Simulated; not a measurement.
# Li, Li55 defect cell: relaxing cell and atoms and relaxing the atoms, part 2 of 3

Aim: for Li, Li55 defect cell, 6 runs in a chain (relaxing cell and atoms and relaxing the atoms).

DFT PBE, scalar-relativistic, plane waves, PAW. The steps go on from the part before.

## 3. Relaxing the atoms: Li55 defect cell

It takes the final geometry of step 2: a supercell is built; 1 atom is set at new places; Li added.

input.yaml reads:

```yaml
crystal:
  lattice:
    - [10.299722435, 0.0, 0.0]
    - [0.0, 10.299722435, 0.0]
    - [0.0, 0.0, 10.299722435]
  atoms:
    - { symbol: Li, position: [-0.0666666667, -0.0666666667, -0.0666666667] }
    - { symbol: Li, position: [0.0, 0.0, 0.3333333333] }
    - { symbol: Li, position: [0.0, 0.0, 0.6666666667] }
    - { symbol: Li, position: [0.0, 0.3333333333, 0.0] }
    - { symbol: Li, position: [0.0, 0.3333333333, 0.3333333333] }
    - { symbol: Li, position: [0.0, 0.3333333333, 0.6666666667] }
    - { symbol: Li, position: [0.0, 0.6666666667, 0.0] }
    - { symbol: Li, position: [0.0, 0.6666666667, 0.3333333333] }
    - { symbol: Li, position: [0.0, 0.6666666667, 0.6666666667] }
    - { symbol: Li, position: [0.3333333333, 0.0, 0.0] }
    - { symbol: Li, position: [0.3333333333, 0.0, 0.3333333333] }
    - { symbol: Li, position: [0.3333333333, 0.0, 0.6666666667] }
    - { symbol: Li, position: [0.3333333333, 0.3333333333, 0.0] }
    - { symbol: Li, position: [0.3333333333, 0.3333333333, 0.3333333333] }
    - { symbol: Li, position: [0.3333333333, 0.3333333333, 0.6666666667] }
    - { symbol: Li, position: [0.3333333333, 0.6666666667, 0.0] }
    - { symbol: Li, position: [0.3333333333, 0.6666666667, 0.3333333333] }
    - { symbol: Li, position: [0.3333333333, 0.6666666667, 0.6666666667] }
    - { symbol: Li, position: [0.6666666667, 0.0, 0.0] }
    - { symbol: Li, position: [0.6666666667, 0.0, 0.3333333333] }
    - { symbol: Li, position: [0.6666666667, 0.0, 0.6666666667] }
    - { symbol: Li, position: [0.6666666667, 0.3333333333, 0.0] }
    - { symbol: Li, position: [0.6666666667, 0.3333333333, 0.3333333333] }
    - { symbol: Li, position: [0.6666666667, 0.3333333333, 0.6666666667] }
    - { symbol: Li, position: [0.6666666667, 0.6666666667, 0.0] }
    - { symbol: Li, position: [0.6666666667, 0.6666666667, 0.3333333333] }
    - { symbol: Li, position: [0.6666666667, 0.6666666667, 0.6666666667] }
    - { symbol: Li, position: [0.1666666667, 0.1666666667, 0.1666666667] }
    - { symbol: Li, position: [0.1666666667, 0.1666666667, 0.5] }
    - { symbol: Li, position: [0.1666666667, 0.1666666667, 0.8333333333] }
    - { symbol: Li, position: [0.1666666667, 0.5, 0.1666666667] }
    - { symbol: Li, position: [0.1666666667, 0.5, 0.5] }
    - { symbol: Li, position: [0.1666666667, 0.5, 0.8333333333] }
    - { symbol: Li, position: [0.1666666667, 0.8333333333, 0.1666666667] }
    - { symbol: Li, position: [0.1666666667, 0.8333333333, 0.5] }
    - { symbol: Li, position: [0.1666666667, 0.8333333333, 0.8333333333] }
    - { symbol: Li, position: [0.5, 0.1666666667, 0.1666666667] }
    - { symbol: Li, position: [0.5, 0.1666666667, 0.5] }
    - { symbol: Li, position: [0.5, 0.1666666667, 0.8333333333] }
    - { symbol: Li, position: [0.5, 0.5, 0.1666666667] }
    - { symbol: Li, position: [0.5, 0.5, 0.5] }
    - { symbol: Li, position: [0.5, 0.5, 0.8333333333] }
    - { symbol: Li, position: [0.5, 0.8333333333, 0.1666666667] }
    - { symbol: Li, position: [0.5, 0.8333333333, 0.5] }
    - { symbol: Li, position: [0.5, 0.8333333333, 0.8333333333] }
    - { symbol: Li, position: [0.8333333333, 0.1666666667, 0.1666666667] }
    - { symbol: Li, position: [0.8333333333, 0.1666666667, 0.5] }
    - { symbol: Li, position: [0.8333333333, 0.1666666667, 0.8333333333] }
    - { symbol: Li, position: [0.8333333333, 0.5, 0.1666666667] }
    - { symbol: Li, position: [0.8333333333, 0.5, 0.5] }
    - { symbol: Li, position: [0.8333333333, 0.5, 0.8333333333] }
    - { symbol: Li, position: [0.8333333333, 0.8333333333, 0.1666666667] }
    - { symbol: Li, position: [0.8333333333, 0.8333333333, 0.5] }
    - { symbol: Li, position: [0.8333333333, 0.8333333333, 0.8333333333] }
    - { symbol: Li, position: [0.0666666667, 0.0666666667, 0.0666666667] }
scf:
  occupations: { method: methfessel_paxton, width: 0.1 }
output:
  forces: true
  stress: false
  eigenvalues: true
hamiltonian:
  xc: pbe
kpoints:
  mp_grid: { grid: [4, 4, 4] }
relax:
  f_tol: 0.01
  adjacent_minimum: "off"
```

Launch:

```bash
$ dft run input.yaml --threads 4 --pin off --max-ram 14336MiB --backend cpu --events-out ev --progress --plain --runs-dir out
```

Log:

```text
Warning: RAYON_NUM_THREADS=4 ignored (pool sized by the plan → 4); use --threads N
Engine: dft, x86_64-unknown-linux-gnu
Pseudopotentials: kind: paw
Pseudopotential: Li, paw, valence charge 3, recommended cutoff 420 eV (normal), Li.paw
Functional definition: PBE
  parameter kappa = 0.804
  parameter beta = 0.06672455060314922
  exchange = pbe_x(kappa = kappa, mu = beta*pi^2/3)
  correlation = pbe_c(beta = beta)
Crystal: 55 atoms, lattice volume = 1092.639 Å³
Basis set: ecut = 420 eV, 21367 PW (Γ), exchange–correlation on 144×144×144 points (8 copies of the dense FFT grid, shifted against one another)
Bands: 138, of which v1, the nominal top of the filled ones, is band 83 counted from 1 (82 counted from 0)
Symmetry: 12 space group operations
Space group: R-3m (ITA 166), of the structure as read, at distance tolerance 1.0e-4 Å
k-points: 13 of 64
Non-local potential: Li, projectors of the file, l = 0: 3, l = 1: 2, l = 2: 1
PAW form: soft (Blöchl's): semilocal exchange-correlation on the pseudo side does not see the compensation charge
PAW one-centre angular grid: Li, 110 points (default); XC on 64 Gauss nodes
Initial density: superposition of atomic densities (neutral atoms: chi_scale 0, normalization atom), corrected by the library's trained network
Initial wavefunctions: pseudopotential atomic-orbital guess
Functional: x = pbe(κ = 0.804, μ = 0.2195149727645171), c = pbe(β = 0.06672455060314922)
SCF iter   1: F=—  HF=-11255.614872 eV  |F-HF|=—  |Δ(HF+E_count)|=         —  Δρ=9.96e-4  dr2=1.21e-1  ethr=1.77e-3  ⟨swp⟩=11.2  Hψ=11388  notcnv=0  defer=180
preconditioner: auto → Kerker (q_TF=auto, 1.991 Å⁻¹)  [metal: Δε(μ)=0.002 eV  Ē_g=4.022 eV  σ=0.100 eV  W_gap=0.02  n_scr=146 (ndim 8)  ℏωp=8.3 eV  f_vac=0.000  D(μ)=26.23/eV (n_scr^D=170)]
SCF iter   2: F=—  HF=-11255.615937 eV  |F-HF|=—  |Δ(HF+E_count)|=   1.06e-3  S|Δr|=    0.00e0  Δρ=4.82e-4  dr2=5.33e-3  ethr=7.32e-5  ⟨swp⟩=1.0  Hψ=2067  notcnv=0  defer=206
SCF iter   3: F=—  HF=-11255.615150 eV  |F-HF|=—  |Δ(HF+E_count)|=   7.87e-4  S|Δr|=    0.00e0  Δρ=2.82e-4  dr2=1.66e-3  ethr=3.23e-6  ⟨swp⟩=1.2  Hψ=1275  notcnv=0  defer=206
SCF iter   4: F=—  HF=-11255.614340 eV  |F-HF|=—  |Δ(HF+E_count)|=   8.10e-4  S|Δr|=    0.00e0  Δρ=3.94e-5  dr2=8.95e-5  ethr=1.00e-6  ⟨swp⟩=2.0  Hψ=2314  notcnv=0  defer=206
SCF iter   5: F=—  HF=-11255.614326 eV  |F-HF|=—  |Δ(HF+E_count)|=   1.33e-5  S|Δr|=    0.00e0  Δρ=9.29e-6  dr2=6.53e-6  ethr=5.42e-8  ⟨swp⟩=1.5  Hψ=1303  notcnv=0  defer=206
SCF iter   6: F=-11255.614326 eV  HF=-11255.614326 eV  |F-HF|=1.44e-7  |Δ(HF+E_count)|=   5.47e-7  S|Δr|=    0.00e0  Δρ=2.13e-6  dr2=2.15e-7  ethr=1.52e-9  ⟨swp⟩=16.8  Hψ=10336  notcnv=0
SCF 1 converged in 6 iterations: F = -11255.614326 eV  dr2 = 2.15e-7
relax step   1: F+E_penalty+E_count = -11255.61432581 eV  Δ(F+E_penalty+E_count) = +0.000e0 eV  max|allowed force component| = 1.332e0 eV/Å  Δτ_max = 0.0000 Å  (6 SCF iters, dr2 threshold 2.50e-6 eV, accepted)
[... 10 lines left out ...]
relax step   2: F+E_penalty+E_count = -11256.18031108 eV  Δ(F+E_penalty+E_count) = -5.660e-1 eV  max|allowed force component| = 9.422e-1 eV/Å  Δτ_max = 0.1950 Å  (5 SCF iters, dr2 threshold 1.00e-4 eV, accepted)
[... 7 lines left out ...]
relax step   3: F+E_penalty+E_count = -11256.75645826 eV  Δ(F+E_penalty+E_count) = -5.761e-1 eV  max|allowed force component| = 4.219e-1 eV/Å  Δτ_max = 0.1945 Å  (5 SCF iters, dr2 threshold 5.55e-5 eV, accepted)
[... 7 lines left out ...]
relax step   4: F+E_penalty+E_count = -11257.00709685 eV  Δ(F+E_penalty+E_count) = -2.506e-1 eV  max|allowed force component| = 1.636e-1 eV/Å  Δτ_max = 0.2000 Å  (5 SCF iters, dr2 threshold 3.57e-5 eV, accepted)
[... 8 lines left out ...]
relax step   5: F+E_penalty+E_count = -11257.06529272 eV  Δ(F+E_penalty+E_count) = -5.820e-2 eV  max|allowed force component| = 2.535e-2 eV/Å  Δτ_max = 0.1800 Å  (5 SCF iters, dr2 threshold 4.02e-6 eV, accepted)
[... 7 lines left out ...]
relax step   6: F+E_penalty+E_count = -11257.06673608 eV  Δ(F+E_penalty+E_count) = -1.443e-3 eV  max|allowed force component| = 1.958e-3 eV/Å  Δτ_max = 0.0145 Å  (5 SCF iters, accepted)
SCF converged after 5 iterations
Stability not checked: this state was not tested for a lower state beside it, because cold or Methfessel-Paxton smearing, or corrected tetrahedra, fill the levels in a way that the test cannot read (fill_not_monotonic; see scf.lower_state_search)
Free energy (F): -11257.066736 eV
Harris-Foulkes:  -11257.066736 eV  (|F-HF|=2.42e-8)
Internal energy: -11257.069371 eV  (E = F + TS)
E sigma→0 (E₀):  -11257.067395 eV
Entropy (-TS):   0.002635 eV (0.048 meV/atom)
Fermi energy:    1.089814 eV
--- Per-component energies (eV) ---
  E_band       = -5010.203332
  E_kinetic    = 1170.223416
  E_local      = -7251.480740  (includes V_loc(G=0)·N_el)
  E_nonlocal   = -1827.785065
  E_hartree    = 2154.433398
  E_xc         = -555.545145
  E_vxc        = -715.203459  (∫ρ·V_xc dr)
  E_paw        = -1155.782902  (= ΣΔE_a)
  E_vpaw       = -694.825248  (= ΣTr[D̂ρ^β])
  E_aug_tail   = 0.000543  (compensation charges beyond the density's cutoff)
  E_ewald      = -3791.132876
  E_smearing   = 0.002635  (= −TS)
  E_closure    = 0.000000  (closes the sum)
  Σ components = -11257.066736   (vs F -11257.066736, Δ=0.00e0)
--- Forces (eV/Å), atoms counted from 1 ---
  atom   1  Li     0.00005618     0.00005618     0.00005618
  atom   2  Li    -0.00053766    -0.00053766     0.00054360
  atom   3  Li     0.00053766     0.00053766    -0.00054360
  atom   4  Li    -0.00053766     0.00054360    -0.00053766
  atom   5  Li    -0.00110990    -0.00014955    -0.00014955
  atom   6  Li     0.00000000     0.00054426    -0.00054426
  atom   7  Li     0.00053766    -0.00054360     0.00053766
  atom   8  Li     0.00000000    -0.00054426     0.00054426
  atom   9  Li     0.00110990     0.00014955     0.00014955
  atom  10  Li     0.00054360    -0.00053766    -0.00053766
  atom  11  Li    -0.00014955    -0.00110990    -0.00014955
  atom  12  Li     0.00054426    -0.00000000    -0.00054426
  atom  13  Li    -0.00014955    -0.00014955    -0.00110990
  atom  14  Li     0.00004311     0.00004311     0.00004311
  atom  15  Li    -0.00028715    -0.00028715     0.00111257
  atom  16  Li     0.00054426    -0.00054426     0.00000000
  atom  17  Li    -0.00028715     0.00111257    -0.00028715
  atom  18  Li    -0.00111257     0.00028715     0.00028715
  atom  19  Li    -0.00054360     0.00053766     0.00053766
  atom  20  Li    -0.00054426     0.00000000     0.00054426
  atom  21  Li     0.00014955     0.00110990     0.00014955
  atom  22  Li    -0.00054426     0.00054426    -0.00000000
  atom  23  Li     0.00111257    -0.00028715    -0.00028715
  atom  24  Li     0.00028715    -0.00111257     0.00028715
  atom  25  Li     0.00014955     0.00014955     0.00110990
  atom  26  Li     0.00028715     0.00028715    -0.00111257
  atom  27  Li    -0.00004311    -0.00004311    -0.00004311
  atom  28  Li     0.00042575     0.00042575     0.00042575
  atom  29  Li    -0.00002653    -0.00002653     0.00063575
  atom  30  Li    -0.00081486    -0.00081486    -0.00121129
  atom  31  Li    -0.00002653     0.00063575    -0.00002653
  atom  32  Li    -0.00195756     0.00050952     0.00050952
  atom  33  Li     0.00127914     0.00000000    -0.00127914
  atom  34  Li    -0.00081486    -0.00121129    -0.00081486
  atom  35  Li     0.00127914    -0.00127914    -0.00000000
  atom  36  Li     0.00121129     0.00081486     0.00081486
  atom  37  Li     0.00063575    -0.00002653    -0.00002653
  atom  38  Li     0.00050952    -0.00195756     0.00050952
  atom  39  Li    -0.00000000     0.00127914    -0.00127914
  atom  40  Li     0.00050952     0.00050952    -0.00195756
  atom  41  Li     0.00000000    -0.00000000    -0.00000000
  atom  42  Li    -0.00050952    -0.00050952     0.00195756
  atom  43  Li     0.00000000    -0.00127914     0.00127914
  atom  44  Li    -0.00050952     0.00195756    -0.00050952
  atom  45  Li    -0.00063575     0.00002653     0.00002653
  atom  46  Li    -0.00121129    -0.00081486    -0.00081486
  atom  47  Li    -0.00127914     0.00127914     0.00000000
  atom  48  Li     0.00081486     0.00121129     0.00081486
  atom  49  Li    -0.00127914     0.00000000     0.00127914
  atom  50  Li     0.00195756    -0.00050952    -0.00050952
  atom  51  Li     0.00002653    -0.00063575     0.00002653
  atom  52  Li     0.00081486     0.00081486     0.00121129
  atom  53  Li     0.00002653     0.00002653    -0.00063575
  atom  54  Li    -0.00042575    -0.00042575    -0.00042575
  atom  55  Li    -0.00005618    -0.00005618    -0.00005618
  max |Σ_I F_I| component: 2.36e-18 eV/Å
--- Band table (eV; the first three rows and the last of 13) ---
  k-point 0: bands = ["-45.4854", "-45.4592", "-45.4464", "-45.4451", "-45.4436", "-45.4436", "-45.4436", "-45.4436", "-45.4394", "-45.4394", "-45.4394", "-45.4394", "-45.4376", "-45.4370", "-45.4201", "-45.4183", "-45.3883", "-45.3820", "-45.3802", "-45.3802", "-45.3800", "-45.3785", "-45.3785", "-45.3782", "-45.3756", "-45.3752", "-45.3752", "-45.3738", "-45.3738", "-45.3734", "-45.3734", "-45.3716", "-45.3713", "-45.3713", "-45.3712", "-45.3699", "-45.3678", "-45.3678", "-45.3670", "-45.3654", "-45.3654", "-45.3654", "-45.3651", "-45.3651", "-45.3649", "-45.3646", "-45.3633", "-45.3633", "-45.3605", "-45.3605", "-45.3601", "-45.3599", "-45.3590", "-45.3590", "-45.3560", "-2.5096", "-1.4863", "-1.4844", "-1.4354", "-1.4354", "-1.4352", "-1.4352", "-0.4854", "-0.4854", "-0.4696", "-0.4692", "-0.4574", "-0.3984", "-0.3984", "-0.3982", "-0.3982", "-0.3958", "-0.3958", "-0.3888", "0.6033", "0.6171", "0.6321", "0.6321", "0.6334", "0.6334", "0.6624", "0.6640", "1.7852", "1.7878", "1.8051", "1.8051", "1.8054", "1.8054", "1.9258", "1.9258", "1.9271", "1.9271", "1.9498", "1.9498", "2.0309", "2.0335", "2.0577", "2.0577", "2.0918", "2.1350", "2.8570", "3.2976", "3.2976", "3.2984", "3.2984", "3.3014", "3.3014", "3.4170", "3.4170", "3.4261", "3.4272", "3.4589", "3.4589", "3.4655", "3.4655", "3.7926", "3.9946", "4.3642", "4.3642", "4.4624", "4.5592", "4.5613", "4.5613", "4.5626", "4.5626", "4.5659", "4.6805", "4.6805", "5.7973", "5.9221", "6.6161", "6.6161", "6.9092", "7.0567", "7.0567", "7.0843", "7.0843", "7.1534"]
[... 3 lines left out ...]
--- Relaxed structure (6 steps of the walk, 6 accepted, 0 SCFs on fresh bases) ---
  F+E_penalty+E_count = -11257.06673608 eV   max|allowed force component| = 1.958e-3 eV/Å
  atoms:
    - { symbol: Li, position: [-0.06903593522720712, -0.06903593522720712, -0.06903593522720712] }
    - { symbol: Li, position: [0.005563912795164953, 0.005563912795164952, 0.3382044340636674] }
    - { symbol: Li, position: [-0.005563912795164954, -0.005563912795164952, 0.6617955659363325] }
    - { symbol: Li, position: [0.005563912795164952, 0.3382044340636674, 0.005563912795164952] }
    - { symbol: Li, position: [-0.006265625332591748, 0.32960605722112724, 0.32960605722112724] }
    - { symbol: Li, position: [-5.2187995822970994e-20, 0.3341591345500993, 0.6658408654499005] }
    - { symbol: Li, position: [-0.005563912795164952, 0.6617955659363325, -0.005563912795164952] }
    - { symbol: Li, position: [8.933574951997143e-21, 0.6658408654499005, 0.3341591345500993] }
    - { symbol: Li, position: [0.00626562533259175, 0.6703939427788727, 0.6703939427788727] }
    - { symbol: Li, position: [0.3382044340636674, 0.005563912795164952, 0.005563912795164952] }
    - { symbol: Li, position: [0.32960605722112724, -0.006265625332591748, 0.32960605722112724] }
    - { symbol: Li, position: [0.3341591345500993, -9.058987129979488e-20, 0.6658408654499005] }
    - { symbol: Li, position: [0.32960605722112724, 0.32960605722112724, -0.006265625332591748] }
    - { symbol: Li, position: [0.352917648976867, 0.352917648976867, 0.352917648976867] }
    - { symbol: Li, position: [0.3371709614881596, 0.3371709614881596, 0.6690169207661327] }
    - { symbol: Li, position: [0.3341591345500993, 0.6658408654499005, -1.0462324548282558e-19] }
    - { symbol: Li, position: [0.3371709614881596, 0.6690169207661327, 0.3371709614881596] }
    - { symbol: Li, position: [0.3309830792338671, 0.6628290385118403, 0.6628290385118403] }
    - { symbol: Li, position: [0.6617955659363325, -0.005563912795164952, -0.005563912795164952] }
    - { symbol: Li, position: [0.6658408654499005, -1.5171144207476377e-19, 0.3341591345500993] }
    - { symbol: Li, position: [0.6703939427788727, 0.006265625332591748, 0.6703939427788727] }
    - { symbol: Li, position: [0.6658408654499005, 0.3341591345500993, -2.268663870327635e-19] }
    - { symbol: Li, position: [0.6690169207661327, 0.3371709614881596, 0.3371709614881596] }
    - { symbol: Li, position: [0.6628290385118403, 0.3309830792338671, 0.6628290385118403] }
    - { symbol: Li, position: [0.6703939427788727, 0.6703939427788727, 0.006265625332591748] }
    - { symbol: Li, position: [0.6628290385118403, 0.6628290385118403, 0.3309830792338671] }
    - { symbol: Li, position: [0.6470823510231328, 0.6470823510231328, 0.6470823510231328] }
    - { symbol: Li, position: [0.20898246378033705, 0.20898246378033705, 0.20898246378033705] }
    - { symbol: Li, position: [0.1715153226967517, 0.1715153226967517, 0.5027838764144225] }
    - { symbol: Li, position: [0.16177062533650907, 0.16177062533650907, 0.8264594704140332] }
    - { symbol: Li, position: [0.17151532269675174, 0.5027838764144225, 0.1715153226967517] }
    - { symbol: Li, position: [0.16285822231553201, 0.49665917627898876, 0.49665917627898876] }
    - { symbol: Li, position: [0.1672747293475784, 0.5, 0.8327252706524216] }
    - { symbol: Li, position: [0.16177062533650907, 0.8264594704140332, 0.16177062533650907] }
    - { symbol: Li, position: [0.1672747293475784, 0.8327252706524216, 0.5] }
    - { symbol: Li, position: [0.17354052958596658, 0.8382293746634911, 0.8382293746634911] }
    - { symbol: Li, position: [0.5027838764144225, 0.1715153226967517, 0.1715153226967517] }
    - { symbol: Li, position: [0.49665917627898876, 0.16285822231553201, 0.49665917627898876] }
    - { symbol: Li, position: [0.5, 0.1672747293475784, 0.8327252706524216] }
    - { symbol: Li, position: [0.49665917627898876, 0.49665917627898876, 0.16285822231553201] }
    - { symbol: Li, position: [0.5, 0.5, 0.5] }
    - { symbol: Li, position: [0.5033408237210112, 0.5033408237210112, 0.837141777684468] }
    - { symbol: Li, position: [0.5, 0.8327252706524216, 0.1672747293475784] }
    - { symbol: Li, position: [0.5033408237210112, 0.837141777684468, 0.5033408237210112] }
    - { symbol: Li, position: [0.49721612358557754, 0.8284846773032484, 0.8284846773032484] }
    - { symbol: Li, position: [0.8264594704140332, 0.16177062533650907, 0.16177062533650907] }
    - { symbol: Li, position: [0.8327252706524216, 0.1672747293475784, 0.5] }
    - { symbol: Li, position: [0.8382293746634911, 0.17354052958596658, 0.8382293746634911] }
    - { symbol: Li, position: [0.8327252706524216, 0.5, 0.1672747293475784] }
    - { symbol: Li, position: [0.837141777684468, 0.5033408237210112, 0.5033408237210112] }
    - { symbol: Li, position: [0.8284846773032484, 0.49721612358557754, 0.8284846773032484] }
    - { symbol: Li, position: [0.8382293746634911, 0.8382293746634911, 0.17354052958596658] }
    - { symbol: Li, position: [0.8284846773032484, 0.8284846773032484, 0.49721612358557754] }
    - { symbol: Li, position: [0.7910175362196628, 0.7910175362196628, 0.7910175362196628] }
    - { symbol: Li, position: [0.06903593522720712, 0.06903593522720712, 0.06903593522720712] }
```

Run time: 2.5 min. Hardware: 4 threads of Intel Xeon 6975P-C (Granite Rapids), shared host; peak memory 4.4 GiB.

Relaxation path:

| step | E - E(step 1) (eV/cell) | largest force component (eV/Å) |
| --- | --- | --- |
| 1 | 0.0000 | 1.3324 |
| 2 | -0.5660 | 0.9422 |
| 3 | -1.1421 | 0.4219 |
| 4 | -1.3928 | 0.1636 |
| 5 | -1.4510 | 0.0253 |
| 6 | -1.4524 | 0.0020 |

Step 1 is the start.

## 4. Relaxing the atoms

It takes the final geometry of step 2: a supercell is built; 1 atom is set at new places; Li added.

Changes to input.yaml since step 3:

```diff
@@ -6,3 +6,3 @@
   atoms:
-    - { symbol: Li, position: [-0.0666666667, -0.0666666667, -0.0666666667] }
+    - { symbol: Li, position: [-0.09, -0.09, 0.0] }
     - { symbol: Li, position: [0.0, 0.0, 0.3333333333] }
@@ -60,3 +60,3 @@
     - { symbol: Li, position: [0.8333333333, 0.8333333333, 0.8333333333] }
-    - { symbol: Li, position: [0.0666666667, 0.0666666667, 0.0666666667] }
+    - { symbol: Li, position: [0.09, 0.09, 0.0] }
 scf:
```

Launch:

```bash
$ dft run input.yaml --threads 4 --pin off --max-ram 14336MiB --backend cpu --events-out ev --progress --plain --runs-dir out
```

Log, cut to the lines that bear on the results:

```text
Warning: RAYON_NUM_THREADS=4 ignored (pool sized by the plan → 4); use --threads N
[...]
[... 3 set-up lines as earlier in the session ...]
[...]
Crystal: 55 atoms, lattice volume = 1092.639 Å³
Basis set: ecut = 420 eV, 21367 PW (Γ), exchange–correlation on 144×144×144 points (8 copies of the dense FFT grid, shifted against one another)
[...]
    - { symbol: Li, position: [0.8367539201761726, 0.5083057199503299, 0.5] }
    - { symbol: Li, position: [0.8264733468160731, 0.5016768103435957, 0.829713700837217] }
    - { symbol: Li, position: [0.8122444530425604, 0.8122444530425604, 0.20419128807123643] }
    - { symbol: Li, position: [0.8319299050083406, 0.8319299050083406, 0.5] }
    - { symbol: Li, position: [0.8122444530425604, 0.8122444530425604, 0.7958087119287632] }
    - { symbol: Li, position: [0.08438237303915097, 0.08438237303915097, 8.421214682844059e-21] }
```

Run time: 4.9 min. Hardware: 4 threads of Intel Xeon 6975P-C (Granite Rapids), shared host; peak memory 5 GiB.

The steps of the relaxation:

| step | energy from step 1 (eV/cell) | largest force component (eV/Å) |
| --- | --- | --- |
| 1 | 0.0000 | 1.1505 |
| 2 | -0.8888 | 0.5647 |
| 3 | -1.2757 | 0.1200 |
| 4 | -1.3929 | 0.0098 |
| 5 | -1.3929 | 0.0098 |
| 6 | -1.3957 | 0.0033 |
| 7 | -1.3960 | 0.0032 |
| 8 | -1.3963 | 0.0030 |

Step 1 is the start.

(Part 2 of 3 ends here.)
